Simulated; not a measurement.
# NiSb: magnetic order and moments

This session on NiSb sets out to relax the cell, then find which magnetic order is lowest.

Program: an electronic-structure code. Level of theory: DFT PBE, scalar-relativistic, plane waves, PAW for the base; runs at other levels say so in their headings and inputs. These are calculated values, not measurements.

1 further run of the same task is left out (for a known fault of the program).

## (1) Starting point

The structure is cubic, space group F-43m (No. 216). The conventional cell has a = 5.605 Å, b = 5.605 Å, c = 5.605 Å, α = 90.00°, β = 90.00°, γ = 90.00°. Ni (site symmetry -43m) is surrounded by 4 Sb at 2.43 Å. Sb (site symmetry -43m) has 4 Ni at 2.43 Å as nearest neighbours.

As a file:

```
CELL_PARAMETERS angstrom
0.00000 2.80264 2.80264
2.80264 0.00000 2.80264
2.80264 2.80264 0.00000
ATOMIC_POSITIONS crystal
Ni 0.00000 0.00000 0.00000
Sb 0.25000 0.25000 0.25000
```

The structure is invented: a known structure type filled with these elements, not a reported compound.

## (2) A first look at the start

input.yaml reads:

```yaml
crystal:
  lattice:
    - [0.0, 2.8026362891, 2.8026362891]
    - [2.8026362891, 0.0, 2.8026362891]
    - [2.8026362891, 2.8026362891, 0.0]
  atoms:
    - { symbol: Ni, position: [0.0, 0.0, 0.0], spin: 1.0 }
    - { symbol: Sb, position: [0.25, 0.25, 0.25] }
basis:
  ecutwfc: 420
kpoints:
  mp_grid: { grid: [6, 6, 6] }
hamiltonian:
  xc: pbe
scf:
  occupations: { method: gaussian, width: 0.1 }
  lower_state_search: "off"
output:
  forces: true
  stress: true
  eigenvalues: true
  populations: true
magnetization:
  spin_polarized: true
```

The run is started by

```sh
$ dft run input.yaml --threads 1 --pin off --max-ram 2560MiB --backend cpu --events-out ev --progress --plain --runs-dir out
```

The program printed, cut to the lines that bear on the results:

```text
Warning: RAYON_NUM_THREADS=1 ignored (pool sized by the plan → 1); use --threads N
[...]
Pseudopotentials: kind: paw
Pseudopotential: Ni, paw, valence charge 18, recommended cutoff 420 eV (normal), Ni.paw
Pseudopotential: Sb, paw, valence charge 15, recommended cutoff 420 eV (normal), Sb.paw
Functional definition: PBE
[...]
Crystal: 2 atoms, lattice volume = 44.028 Å³
Basis set: ecut = 420 eV, 869 PW (Γ), exchange–correlation on 54×54×54 points (8 copies of the dense FFT grid, shifted against one another)
Bands: 21, of which v1, the nominal top of the filled ones, is band 17 counted from 1 (16 counted from 0)
Symmetry: 24 space group operations
Space group: F-43m (ITA 216), of the structure as read, at distance tolerance 3.5e-5 Å
Magnetic group: BNS 216.74 (UNI 1576), of the structure as read, at distance tolerance 3.5e-5 Å
k-points: 16 of 216 (time reversal used)
[...]
Starting moments: Σ|m| = 1 μB on 1 of 2 sites
[...]
SCF iter   1: F=—  HF=-12325.228376 eV  |F-HF|=—  |Δ(HF+E_count)|=         —  Δρ=1.41e-1 (↑3.18e-2 ↓1.41e-1)  dr2=1.14e1  dr2_m=1.29e0  M=0.175 μB ∫|m|=0.182 μB  β_m=0.30  ethr=3.10e-3  ⟨swp⟩=5.4  Hψ=2937  notcnv=0
[...]
spin=Collinear: Kerker preconditioning applied to the charge; magnetization (m = ρ↑ − ρ↓) channel mixes plain (no charge-response kernel on spin).
[...]
spin-set hold released at iteration 6 (site moments contracting): the magnetisation degrees of freedom join the quasi-Newton model from the next iteration; the mixer history was flushed
[...]
SCF iter  16: F=-12323.808525 eV  HF=-12323.808525 eV  |F-HF|=3.64e-12  |Δ(HF+E_count)|=  1.86e-10  Δρ=1.17e-7 (↑1.17e-7 ↓1.12e-7)  dr2=9.93e-12  dr2_m=1.99e-12  M=-0.000 μB ∫|m|=0.000 μB  ethr=1.00e-12  ⟨swp⟩=1.0  Hψ=1719  notcnv=0
WARN: the starting moments were not kept: the SCF closed with an absolute magnetisation of 2.2e-6 μB, where they sum to 1 μB in size (1 site). That is at most 0.1 of that sum. Measured as dr2_m measures the in/out step, that magnetisation stands 4.1e-13 eV from none, at or under the [...]
SCF converged after 16 iterations
Magnetization: -0.0000 μB (16.5000 up, 16.5000 down)
Absolute magnetization: 0.0000 μB (∫|ρ↑−ρ↓|, with the PAW one-centre terms)
Spin contamination: 0.0000 ħ² per cell (⟨S²⟩ above its minimum at these occupations)
Per-site moments (μB) at R_I (Å): [(-1.466829848839312e-7, 1.0012011173706088), (-3.475986754705481e-7, 1.0012011173706088)]
Free energy (F): -12323.808525 eV
[...]
E sigma→0 (E₀):  -12323.805102 eV
Entropy (-TS):   -0.006846 eV (-3.423 meV/atom)
Fermi energy:    10.594205 eV
[...]
--- Forces (eV/Å), atoms counted from 1 ---
  atom   1  Ni    -0.00000000    -0.00000000     0.00000000
  atom   2  Sb    -0.00000000     0.00000000    -0.00000000
[...]
--- Stress (GPa, compression-positive) ---
        4.644496       0.000000       0.000000
        0.000000       4.644496      -0.000000
        0.000000      -0.000000       4.644496
  P = ⅓ Tr σ = 4.6445 GPa (46.445 kbar)
--- Band table (eV; the first three rows and the last of 32) ---
  k-point 0 ↑: bands = ["-92.5665", "-52.9878", "-52.9878", "-52.9878", "-18.1662", "-18.1662", "-18.1662", "-18.1307", "-18.1307", "-0.6404", "7.6933", "7.6933", "7.6933", "8.7900", "8.7900", "14.2092", "14.2092", "14.2092", "16.2990", "16.9485", "16.9485"]
[...]
--- Löwdin populations: 2 sites ---
  site symbol       q [e]    m [muB]
     0     Ni     17.6826    -0.0000
     1     Sb     15.1011    -0.0000
  spilling = 0.006553 (of n_electrons = 33.000000)
```

It took 5 s on 1 thread of Arm Neoverse V2, shared host; peak memory 0.31 GiB.

Site by site:

| atom | Löwdin electrons |
| --- | --- |
| Ni1 | 17.68 |
| Sb2 | 15.10 |

The Löwdin counts miss 0.22 of the 33 electrons, which the atomic orbitals do not span, so they are no charges.

From the probe: pressure 4.6 GPa, largest force 0.00 eV/Å, gap on this mesh none (metal). By this gap the next run takes a mesh of 14×14×14.

## (3) The relaxation

input.yaml reads:

```yaml
crystal:
  lattice:
    - [0.0, 2.8026362891, 2.8026362891]
    - [2.8026362891, 0.0, 2.8026362891]
    - [2.8026362891, 2.8026362891, 0.0]
  atoms:
    - { symbol: Ni, position: [0.0, 0.0, 0.0] }
    - { symbol: Sb, position: [0.25, 0.25, 0.25] }
basis:
  ecutwfc: 420
kpoints:
  mp_grid: { grid: [14, 14, 14] }
hamiltonian:
  xc: pbe
scf:
  occupations: { method: gaussian, width: 0.1 }
output:
  forces: true
  stress: true
  eigenvalues: true
  write_density: true
  write_potential: true
  elf: true
  volumetric_format: npy
relax:
  adjacent_minimum: "off"
  f_tol: 0.01
  max_steps: 80
  cell: { stress_tol: 0.05 }
```

The run is started by

```sh
$ dft run input.yaml --threads 1 --pin off --max-ram 2560MiB --backend cpu --events-out ev --progress --plain --runs-dir out
```

The program printed:

```text
Warning: RAYON_NUM_THREADS=1 ignored (pool sized by the plan → 1); use --threads N
Engine: dft, aarch64-unknown-linux-gnu
[... 4 set-up lines as earlier in the session ...]
  parameter kappa = 0.804
  parameter beta = 0.06672455060314922
  exchange = pbe_x(kappa = kappa, mu = beta*pi^2/3)
  correlation = pbe_c(beta = beta)
Crystal: 2 atoms, lattice volume = 44.028 Å³
Basis set: ecut = 420 eV, 869 PW (Γ), exchange–correlation on 54×54×54 points (8 copies of the dense FFT grid, shifted against one another)
Bands: 21, of which v1, the nominal top of the filled ones, is band 17 counted from 1 (16 counted from 0)
[... 2 set-up lines as earlier in the session ...]
k-points: 104 of 2744 (time reversal used)
Non-local potential: Ni, projectors of the file, l = 0: 3, l = 1: 2, l = 2: 3, l = 3: 1
Non-local potential: Sb, projectors of the file, l = 0: 2, l = 1: 2, l = 2: 2, l = 3: 2
PAW form: soft (Blöchl's): semilocal exchange-correlation on the pseudo side does not see the compensation charge
PAW one-centre angular grid: Ni, 590 points (default); XC on 64 Gauss nodes
PAW one-centre angular grid: Sb, 590 points (default); XC on 64 Gauss nodes
Initial density: superposition of atomic densities (neutral atoms: chi_scale 0, normalization atom), corrected by the library's trained network
Initial wavefunctions: pseudopotential atomic-orbital guess
Functional: x = pbe(κ = 0.804, μ = 0.2195149727645171), c = pbe(β = 0.06672455060314922)
SCF iter   1: F=—  HF=-12323.795614 eV  |F-HF|=—  |Δ(HF+E_count)|=         —  Δρ=6.86e-3  dr2=1.64e-2  ethr=1.77e-3  ⟨swp⟩=5.3  Hψ=9851  notcnv=0
preconditioner: auto → LDOS  [metal: Δε(μ)=0.036 eV  Ē_g=8.298 eV  σ=0.100 eV  W_gap=0.20  n_scr=14 (ndim 8)  ℏωp=21.7 eV  f_vac=0.030  D(μ)=1.56/eV (n_scr^D=14)  β→1.0]
SCF iter   2: F=—  HF=-12323.795100 eV  |F-HF|=—  |Δ(HF+E_count)|=   5.14e-4  Δρ=6.25e-3  dr2=9.50e-3  ethr=4.98e-5  ⟨swp⟩=2.0  Hψ=4070  notcnv=0  defer=17
SCF iter   3: F=—  HF=-12323.794012 eV  |F-HF|=—  |Δ(HF+E_count)|=   1.09e-3  Δρ=5.54e-4  dr2=1.51e-4  ethr=2.88e-5  ⟨swp⟩=2.0  Hψ=2727  notcnv=0  defer=17
SCF iter   4: F=—  HF=-12323.794031 eV  |F-HF|=—  |Δ(HF+E_count)|=   1.90e-5  Δρ=3.04e-4  dr2=2.20e-5  ethr=4.58e-7  ⟨swp⟩=2.1  Hψ=2976  notcnv=0  defer=17
SCF iter   5: F=—  HF=-12323.794031 eV  |F-HF|=—  |Δ(HF+E_count)|=   1.82e-7  Δρ=1.07e-4  dr2=2.98e-6  ethr=6.66e-8  ⟨swp⟩=1.0  Hψ=2135  notcnv=0  defer=17
SCF iter   6: F=-12323.794032 eV  HF=-12323.794032 eV  |F-HF|=2.36e-11  |Δ(HF+E_count)|=   1.21e-7  Δρ=8.89e-6  dr2=2.77e-8  ethr=3.03e-10  ⟨swp⟩=9.1  Hψ=16065  notcnv=0
SCF 1 converged in 6 iterations: F = -12323.794032 eV  dr2 = 2.77e-8
relax step   1: F+E_penalty+E_count = -12323.79403160 eV  Δ(F+E_penalty+E_count) = +0.000e0 eV  max|allowed force component| = 9.252e-18 eV/Å  Δτ_max = 0.0000 Å  P = +4.743 GPa  Ω = 44.028 Å³  (6 SCF iters, dr2 threshold 1.00e-7 eV, accepted)
Crystal: 2 atoms, lattice volume = 46.322 Å³
Basis set: ecut = 420 eV, 893 PW (Γ), exchange–correlation on 54×54×54 points (8 copies of the dense FFT grid, shifted against one another)
Initial density: handed on by an earlier stage of this run
Initial wavefunctions: those handed on with the density
iter 1 solved again at ethr=1.33e-4 eV; its pass at ethr=3.10e-3 eV (dr2=4.40e-2 eV) is discarded
SCF iter   1: F=—  HF=-12323.833733 eV  |F-HF|=—  |Δ(HF+E_count)|=         —  Δρ=9.30e-3  dr2=4.38e-2  ethr=1.33e-4  ⟨swp⟩=1.0  Hψ=12025  notcnv=0
preconditioner: auto → LDOS  [metal: Δε(μ)=0.025 eV  Ē_g=7.984 eV  σ=0.100 eV  W_gap=0.14  n_scr=14 (ndim 8)  ℏωp=21.1 eV  f_vac=0.045  D(μ)=1.69/eV (n_scr^D=14)  β→1.0]
SCF iter   2: F=—  HF=-12323.829609 eV  |F-HF|=—  |Δ(HF+E_count)|=   4.12e-3  Δρ=6.35e-3  dr2=1.01e-2  ethr=1.33e-4  ⟨swp⟩=2.0  Hψ=2990  notcnv=0
SCF iter   3: F=—  HF=-12323.829059 eV  |F-HF|=—  |Δ(HF+E_count)|=   5.50e-4  Δρ=2.26e-3  dr2=1.70e-3  ethr=3.06e-5  ⟨swp⟩=2.0  Hψ=2921  notcnv=0
SCF iter   4: F=—  HF=-12323.828913 eV  |F-HF|=—  |Δ(HF+E_count)|=   1.46e-4  Δρ=3.47e-4  dr2=3.40e-5  ethr=5.15e-6  ⟨swp⟩=2.1  Hψ=2667  notcnv=0
SCF iter   5: F=—  HF=-12323.828921 eV  |F-HF|=—  |Δ(HF+E_count)|=   7.75e-6  Δρ=1.44e-4  dr2=6.48e-6  ethr=1.03e-7  ⟨swp⟩=2.1  Hψ=3083  notcnv=0
SCF iter   6: F=-12323.828921 eV  HF=-12323.828921 eV  |F-HF|=3.46e-8  |Δ(HF+E_count)|=   7.61e-7  Δρ=1.84e-5  dr2=1.32e-7  ethr=6.06e-10  ⟨swp⟩=8.0  Hψ=17696  notcnv=0
SCF 2 converged in 6 iterations: F = -12323.828921 eV  dr2 = 1.32e-7
relax step   2: F+E_penalty+E_count = -12323.82892134 eV  Δ(F+E_penalty+E_count) = -3.489e-2 eV  max|allowed force component| = 1.850e-17 eV/Å  Δτ_max = 0.0000 Å  P = +0.425 GPa  Ω = 46.322 Å³  energy of the carried Pulay correction = -6.550e-4 eV  (6 SCF iters, dr2 threshold 2.00e-7 eV, accepted)
Crystal: 2 atoms, lattice volume = 46.561 Å³
Basis set: ecut = 420 eV, 941 PW (Γ), exchange–correlation on 54×54×54 points (8 copies of the dense FFT grid, shifted against one another)
iter 1 solved again at ethr=1.10e-6 eV; its pass at ethr=3.10e-3 eV (dr2=3.62e-4 eV) is discarded
SCF iter   1: F=—  HF=-12323.829253 eV  |F-HF|=—  |Δ(HF+E_count)|=         —  Δρ=9.12e-4  dr2=4.29e-4  ethr=1.10e-6  ⟨swp⟩=2.0  Hψ=11110  notcnv=0
preconditioner: auto → LDOS  [metal: Δε(μ)=0.033 eV  Ē_g=8.000 eV  σ=0.100 eV  W_gap=0.18  n_scr=14 (ndim 8)  ℏωp=21.1 eV  f_vac=0.041  D(μ)=1.68/eV (n_scr^D=14)  β→1.0]
SCF iter   2: F=—  HF=-12323.829218 eV  |F-HF|=—  |Δ(HF+E_count)|=   3.50e-5  Δρ=7.10e-4  dr2=1.31e-4  ethr=1.10e-6  ⟨swp⟩=2.0  Hψ=2593  notcnv=0
SCF iter   3: F=—  HF=-12323.829201 eV  |F-HF|=—  |Δ(HF+E_count)|=   1.69e-5  Δρ=1.58e-4  dr2=9.23e-6  ethr=3.97e-7  ⟨swp⟩=2.0  Hψ=2716  notcnv=0
SCF iter   4: F=—  HF=-12323.829201 eV  |F-HF|=—  |Δ(HF+E_count)|=   2.27e-7  Δρ=6.08e-5  dr2=1.12e-6  ethr=2.80e-8  ⟨swp⟩=2.0  Hψ=2658  notcnv=0
SCF iter   5: F=-12323.829201 eV  HF=-12323.829201 eV  |F-HF|=1.48e-7  |Δ(HF+E_count)|=   1.98e-8  Δρ=2.49e-5  dr2=1.92e-7  ethr=6.06e-10  ⟨swp⟩=10.0  Hψ=16014  notcnv=0
SCF 3 converged in 5 iterations: F = -12323.829201 eV  dr2 = 1.92e-7
relax step   3: F+E_penalty+E_count = -12323.82920107 eV  Δ(F+E_penalty+E_count) = -2.797e-4 eV  max|allowed force component| = 1.850e-17 eV/Å  Δτ_max = 0.0000 Å  P = +0.042 GPa  Ω = 46.561 Å³  energy of the carried Pulay correction = -7.213e-4 eV  (5 SCF iters, dr2 threshold 2.00e-7 eV, accepted)
Initial wavefunctions: pseudopotential atomic-orbital guess (no wavefunctions were taken with the density)
iter 1 solved again at ethr=4.11e-7 eV; its pass at ethr=3.10e-3 eV (dr2=1.36e-4 eV) is discarded
SCF iter   1: F=—  HF=-12323.826833 eV  |F-HF|=—  |Δ(HF+E_count)|=         —  Δρ=6.74e-4  dr2=6.46e-6  ethr=4.11e-7  ⟨swp⟩=3.0  Hψ=15011  notcnv=0
preconditioner: auto → LDOS  [metal: Δε(μ)=0.032 eV  Ē_g=8.005 eV  σ=0.100 eV  W_gap=0.18  n_scr=14 (ndim 8)  ℏωp=21.1 eV  f_vac=0.040  D(μ)=1.68/eV (n_scr^D=14)  β→1.0]
SCF iter   2: F=—  HF=-12323.829835 eV  |F-HF|=—  |Δ(HF+E_count)|=   3.00e-3  Δρ=5.60e-5  dr2=1.27e-6  ethr=1.96e-8  ⟨swp⟩=2.0  Hψ=2948  notcnv=0
SCF iter   3: F=—  HF=-12323.829829 eV  |F-HF|=—  |Δ(HF+E_count)|=   5.43e-6  Δρ=2.88e-5  dr2=2.23e-7  ethr=3.86e-9  ⟨swp⟩=2.0  Hψ=2851  notcnv=0
SCF iter   4: F=—  HF=-12323.829829 eV  |F-HF|=—  |Δ(HF+E_count)|=   1.72e-7  Δρ=2.97e-5  dr2=2.80e-7  ethr=6.75e-10  ⟨swp⟩=2.0  Hψ=3832  notcnv=0
SCF iter   5: F=—  HF=-12323.829829 eV  |F-HF|=—  |Δ(HF+E_count)|=   2.68e-8  Δρ=1.35e-6  dr2=8.98e-10  ethr=6.75e-10  ⟨swp⟩=2.1  Hψ=2537  notcnv=0
SCF iter   6: F=—  HF=-12323.829829 eV  |F-HF|=—  |Δ(HF+E_count)|=  8.91e-10  Δρ=2.88e-6  dr2=2.47e-9  ethr=2.72e-12  ⟨swp⟩=2.1  Hψ=3872  notcnv=0
SCF iter   7: F=—  HF=-12323.829829 eV  |F-HF|=—  |Δ(HF+E_count)|=  2.29e-10  Δρ=1.01e-6  dr2=3.23e-10  ethr=2.72e-12  ⟨swp⟩=3.0  Hψ=3528  notcnv=0
SCF iter   8: F=-12323.829829 eV  HF=-12323.829829 eV  |F-HF|=0.00e0  |Δ(HF+E_count)|=  4.00e-11  Δρ=3.99e-8  dr2=5.30e-13  ethr=1.00e-12  ⟨swp⟩=5.2  Hψ=10919  notcnv=0
SCF 4 converged in 8 iterations: F = -12323.829829 eV  dr2 = 5.30e-13
relax step   4: F+E_penalty+E_count = -12323.82982943 eV  Δ(F+E_penalty+E_count) = -6.284e-4 eV  max|allowed force component| = 1.850e-17 eV/Å  Δτ_max = 0.0000 Å  P = +0.032 GPa  Ω = 46.561 Å³  stress off target by 3.23e-2 GPa  SCF on the basis re-selected at this cell (its energy is not comparable with the rows above)  (8 SCF iters)
basis re-selected at this cell: Δ(F+E_penalty+E_count) = -6.284e-4 eV, ΔP = -0.010 GPa vs the last step (what re-selecting the basis moved, of the pressure what is left beyond the Pulay correction that the steps carried, after the strain that the cell walked since its last selection, with what the two solves' SCF thresholds leave and, on support functions, any second-order correction that the steps lacked; it is no measure of the basis error at this ecutwfc). This SCF's stress stands 3.23e-2 GPa from its target on what of the cell is left free (relax.cell.stress_tol is 5.00e-2 GPa) and its largest allowed force component is 1.85e-17 eV/Å (relax.f_tol is 1.00e-2 eV/Å): within both
SCF converged after 8 iterations
Free energy (F): -12323.829829 eV
Harris-Foulkes:  -12323.829829 eV  (|F-HF|=0.00e0)
Internal energy: -12323.821438 eV  (E = F + TS)
E sigma→0 (E₀):  -12323.825634 eV
Entropy (-TS):   -0.008391 eV (-4.196 meV/atom)
Fermi energy:    9.680091 eV
--- Per-component energies (eV) ---
  E_band       = -598.763810
  E_kinetic    = 491.094951
  E_local      = -6473.644440  (includes V_loc(G=0)·N_el)
  E_nonlocal   = 1003.900618
  E_hartree    = 2807.521321
  E_xc         = -221.961825
  E_vxc        = -203.908130  (∫ρ·V_xc dr)
  E_paw        = -6211.356386  (= ΣΔE_a)
  E_vpaw       = -1031.249967  (= ΣTr[D̂ρ^β])
  E_aug_tail   = 0.000450  (compensation charges beyond the density's cutoff)
  E_ewald      = -3719.376127
  E_smearing   = -0.008391  (= −TS)
  E_closure    = 0.000000  (closes the sum)
  Σ components = -12323.829829   (vs F -12323.829829, Δ=0.00e0)
--- Forces (eV/Å), atoms counted from 1 ---
  atom   1  Ni    -0.00000000    -0.00000000     0.00000000
  atom   2  Sb    -0.00000000    -0.00000000    -0.00000000
  max |Σ_I F_I| component: 2.59e-16 eV/Å
--- Stress (GPa, compression-positive) ---
        0.032252       0.000000       0.000000
        0.000000       0.032252      -0.000000
        0.000000      -0.000000       0.032252
  P = ⅓ Tr σ = 0.0323 GPa (0.323 kbar)
--- Band table (eV; the first three rows and the last of 104) ---
  k-point 0: bands = ["-93.2950", "-53.7133", "-53.7133", "-53.7133", "-18.9720", "-18.9720", "-18.9720", "-18.9426", "-18.9426", "-1.1617", "7.0383", "7.0383", "7.0383", "8.0893", "8.0893", "13.1013", "13.1013", "13.1013", "15.0003", "15.9704", "15.9704"]
  k-point 1: bands = ["-93.2950", "-53.7133", "-53.7133", "-53.7133", "-18.9720", "-18.9717", "-18.9717", "-18.9425", "-18.9425", "-1.1060", "6.9881", "7.0485", "7.0485", "8.0850", "8.0850", "12.4100", "12.9679", "12.9679", "15.2549", "16.1352", "16.1352"]
  k-point 2: bands = ["-93.2949", "-53.7134", "-53.7133", "-53.7133", "-18.9719", "-18.9710", "-18.9710", "-18.9423", "-18.9423", "-0.9424", "6.8347", "7.0760", "7.0760", "8.0752", "8.0752", "11.2305", "12.6529", "12.6529", "15.1799", "16.5008", "16.5008"]
  k-point 103: bands = ["-93.2949", "-53.7136", "-53.7134", "-53.7134", "-18.9719", "-18.9679", "-18.9611", "-18.9438", "-18.9383", "1.0371", "5.8579", "6.4505", "7.5823", "8.0502", "8.0536", "8.2247", "8.6097", "9.3214", "16.2023", "16.8081", "18.3248"]
--- Relaxed structure (3 steps of the walk, 3 accepted, 1 SCFs on fresh bases) ---
  F+E_penalty+E_count = -12323.82982943 eV   max|allowed force component| = 1.850e-17 eV/Å   (the final SCF, on the basis selected at the relaxed cell)
  cell:  # Å, volume = 46.5608 Å³
    - [-4.6877422702639425e-33, 2.8553776483315736, 2.8553776483315736]
    - [2.8553776483315736, -5.0953720328955906e-33, 2.8553776483315736]
    - [2.8553776483315736, 2.8553776483315736, -5.503001795527237e-33]
  atoms:
    - { symbol: Ni, position: [4.581234108941292e-34, -5.955604341623681e-34, -5.955604341623681e-34] }
    - { symbol: Sb, position: [0.25, 0.25, 0.25] }
```

Wall time 37 s (1 thread of Arm Neoverse V2, shared host); peak memory 0.41 GiB.

Relaxation path:

```
step  E - E(step 1) (eV/cell)  largest force component (eV/Å)  pressure (GPa)  volume (Å³)
   1                   0.0000                          0.0000            4.74        44.03
   2                  -0.0349                          0.0000            0.43        46.32
   3                  -0.0352                          0.0000            0.04        46.56
   4                  -0.0358                          0.0000            0.03        46.56
```

Step 1 is the start. Step 4 repeats the geometry before it on a plane-wave basis chosen anew for that cell, so its energy need not be comparable with the rows above.

Lengths and angles in the start's conventional setting:

|  | before | after | change |
| --- | --- | --- | --- |
| a (Å) | 5.605 | 5.711 | +1.9 % |
| b (Å) | 5.605 | 5.711 | +1.9 % |
| c (Å) | 5.605 | 5.711 | +1.9 % |
| volume (Å³/atom) | 22.01 | 23.28 | +5.8 % |
| shortest distance (Å) | 2.427 | 2.473 | +1.9 % |
| space group (0.01 Å) | F-43m | F-43m | same |

Forces and stress were held to the start's 24 operations: a distortion of lower symmetry was not tested.

The maps below are laid out on this run's own conventional cell (a, b, c = 5.711, 5.711, 5.711 Å).

Density in a lattice plane of the grid's cell (edges 5.71 and 5.71 Å, at 0.000 of the third edge), which holds Ni.

Ten even steps from '0' (0.03 e/Å³) to '9' (60.81 e/Å³):
```
431000000000000000000013
000000000000000000000000
000000000000000000000000
000000000000000000000000
000000000000000000000000
000000000000000000000000
000000000000000000000000
000000000000000000000000
000000000013431000000000
000000000016961000000000
000000000013431000000000
000000000000000000000000
000000000000000000000000
000000000000000000000000
000000000000000000000000
000000000000000000000000
000000000000000000000000
000000000000000000000000
431000000000000000000013
961000000000000000000016
```
Columns run along the first of these edges and rows up along the second, over one cell in 24 and 20 even steps from the bottom left corner. Atoms in the plane (fractional): Ni at (0.00, 0.00), Ni at (0.50, 0.50).

ELF in the same plane.

Ten even steps from ' ' (0.02) to '@' (0.73):
```
##**==::::::--::::..          ..::::--::::::==**
==--::::::--==----....      ....----==--::::::--
::::::::==++++++==--::......::--==++++++==::::::
::::--==++****++++==--::::::--==++++****++==--::
----====++******++====------====++******++====--
::::--==++++****++==--::::::--==++****++++==--::
....::--==++++++==::::::::::::::==++++++==--::..
    ....----==--::::::--==--::::::--==----....  
      ..::::--::::::==**##**==::::::--::::..    
        ..::--::::--++%%@@%%++--::::--::..      
      ..::::--::::::==**##**==::::::--::::..    
    ....----==--::::::--==--::::::--==----....  
....::--==++++++==::::::::::::::==++++++==--::..
::::--==++++****++==--::::::--==++****++++==--::
----====++******++====------====++******++====--
::::--==++****++++==--::::::--==++++****++==--::
::::::::==++++++==--::......::--==++++++==::::::
==--::::::--==----....      ....----==--::::::--
##**==::::::--::::..          ..::::--::::::==**
@@%%++--::::--::..              ..::--::::--++%%
```
Columns run along the first of these edges and rows up along the second, over one cell in 24 and 20 even steps from the bottom left corner. Atoms in the plane (fractional): Ni at (0.00, 0.00), Ni at (0.50, 0.50).

Both are smooth fields of the valence electrons: close to the nuclei they are not physical.

Maxima of ELF outside the ion cores: 0.51 between the atoms, 1.3 Å from Sb.

[end of part 1 of 2]
